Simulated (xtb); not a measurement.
# triplet C2H5BO2, step by step, part 2 of 2

xtb 6.7.1. The steps go on from the part before.

## Step 3: Multiplicity 3: vibrational wavenumbers at GFN1-xTB (ALPB ethylacetate) (run 2)

input.xyz

```xyz
10

C     -0.94206     0.15452     1.17123
O      0.30569     0.65772     0.78262
B      1.06625     0.42887    -0.31600
C      0.58997    -0.53398    -1.41260
O     -0.50428    -1.15034    -1.35923
H     -1.31920    -0.54000     0.40322
H     -0.84430    -0.38240     2.11998
H     -1.65252     0.97919     1.28568
H      2.10155     0.97937    -0.42135
H      1.28209    -0.64416    -2.25066
```

Run with:

```console
$ xtb input.xyz --norestart --hess --gfn 1 --alpb ethylacetate --chrg 0 --uhf 2 --parallel 1 > input.out 2> xtb.err
```

What it wrote, shortened:

```text
* xtb version 6.7.1
[...]
      * Solvation model:               ALPB
        Solvent                        ethylacetate
[...]
        Solvent mass                       7.2106E+01 g/mol
[...]
          :  # basis functions                  30          :
[...]
          :  # electrons                        28          :
[...]
          :  Hamiltonian                  GFN1-xTB          :
[...]
          :  net charge                          0          :
          :  unpaired electrons                  2          :
[...]
   *** convergence criteria satisfied after 11 iterations ***
[...]
         ::                     SUMMARY                     ::
         :::::::::::::::::::::::::::::::::::::::::::::::::::::
         :: total energy             -17.642653701267 Eh    ::
         :: total w/o Gsasa/hb       -17.639406791658 Eh    ::
         :: gradient norm              0.000123352102 Eh/a0 ::
         :: HOMO-LUMO gap              4.310359694233 eV    ::
         ::.................................................::
         :: SCC energy               -17.792625745645 Eh    ::
         :: -> electrostatic           0.076928256475 Eh    ::
         :: -> Gsolv                  -0.009905656989 Eh    ::
         ::    -> Gelec               -0.006658747380 Eh    ::
         ::    -> Gsasa               -0.007692934553 Eh    ::
         ::    -> Ghb                 -0.000388601169 Eh    ::
         ::    -> Gshift               0.004834626112 Eh    ::
         :: repulsion energy           0.152617337713 Eh    ::
         :: dispersion energy         -0.002645293335 Eh    ::
         :: halogen bond corr.         0.000000000000 Eh    ::
[...]
        15        1.0000           -0.3319424              -9.0326 (HOMO)
        16                         -0.1735396              -4.7223 (LUMO)
[...]
          | TOTAL ENERGY              -17.642653700596 Eh   |
          | TOTAL ENTHALPY            -17.565129998399 Eh   |
          | TOTAL FREE ENERGY         -17.601285048994 Eh   |
          | GRADIENT NORM               0.000123335012 Eh/α |
[...]
```

Standard error:

```text
normal termination of xtb
```

It also wrote vibspectrum:

```text
$vibrational spectrum
#  mode     symmetry     wave number   IR intensity    selection rules
#                         cm**(-1)      (km*mol⁻¹)        IR
     1                      -0.00         0.00000          -
     2                      -0.00         0.00000          -
     3                      -0.00         0.00000          -
     4                       0.00         0.00000          -
     5                       0.00         0.00000          -
     6                       0.00         0.00000          -
     7        a            114.87        22.93915         YES
     8        a            182.58        34.62192         YES
     9        a            212.04        15.49976         YES
    10        a            305.06         0.26306         YES
    11        a            344.75         2.10560         YES
    12        a            576.68        24.07169         YES
    13        a            580.91        41.06514         YES
    14        a            662.82        12.03192         YES
    15        a            873.98        15.72677         YES
    16        a            916.09        31.35486         YES
    17        a           1086.50       104.99033         YES
    18        a           1131.22        92.97843         YES
    19        a           1157.48        63.06757         YES
    20        a           1174.61         0.28840         YES
    21        a           1273.27       264.92416         YES
    22        a           1405.36        10.98734         YES
    23        a           1415.78        20.32488         YES
    24        a           1450.26        14.26888         YES
    25        a           1569.05       132.95270         YES
    26        a           2574.48        82.52748         YES
    27        a           2916.57        29.55097         YES
    28        a           2942.27         7.73887         YES
    29        a           3012.26        41.11081         YES
    30        a           3032.97        17.07229         YES
$end
```

It took 0.52 s on 1 thread of Intel Xeon Platinum 8259CL at 2.50GHz (Skylake/Cascade Lake), shared host.

## Step 4: Outcome

This closing draws on all 2 parts.

| quantity | value |
| --- | --- |
| run 1, GFN1-xTB: total energy at the end | -17.64265 Eh |
| run 1, GFN1-xTB: dipole moment | 1.69 D |
| run 1, GFN1-xTB: HOMO energy (partly filled) | -9.03 eV |
| run 1, GFN1-xTB: LUMO energy | -4.72 eV |
| run 1, GFN1-xTB: dispersion energy | -6.95 kJ/mol |
| run 1, GFN1-xTB: solvent term in the energy | -26.0 kJ/mol |
| multiplicity 3: total energy | -17.64265 Eh |
| multiplicity 3: dipole moment | 1.69 D |
| multiplicity 3: HOMO energy (partly filled) | -9.03 eV |
| multiplicity 3: LUMO energy | -4.72 eV |
| multiplicity 3: dispersion energy | -6.95 kJ/mol |
| multiplicity 3: solvent term in the energy | -26.0 kJ/mol |
| multiplicity 3: lowest harmonic wavenumber | 115 cm⁻¹ |
| multiplicity 3: highest harmonic wavenumber | 3033 cm⁻¹ |
| multiplicity 3: zero-point energy | 184.9 kJ/mol |

The optimisation (run 1, GFN1-xTB) took 25 steps and changed the energy by -0.979 eV. All 24 modes (multiplicity 3) are real, so the shape is a minimum at this level. Mulliken charges (multiplicity 3) run from -0.48 on O5 to +0.33 on B3.
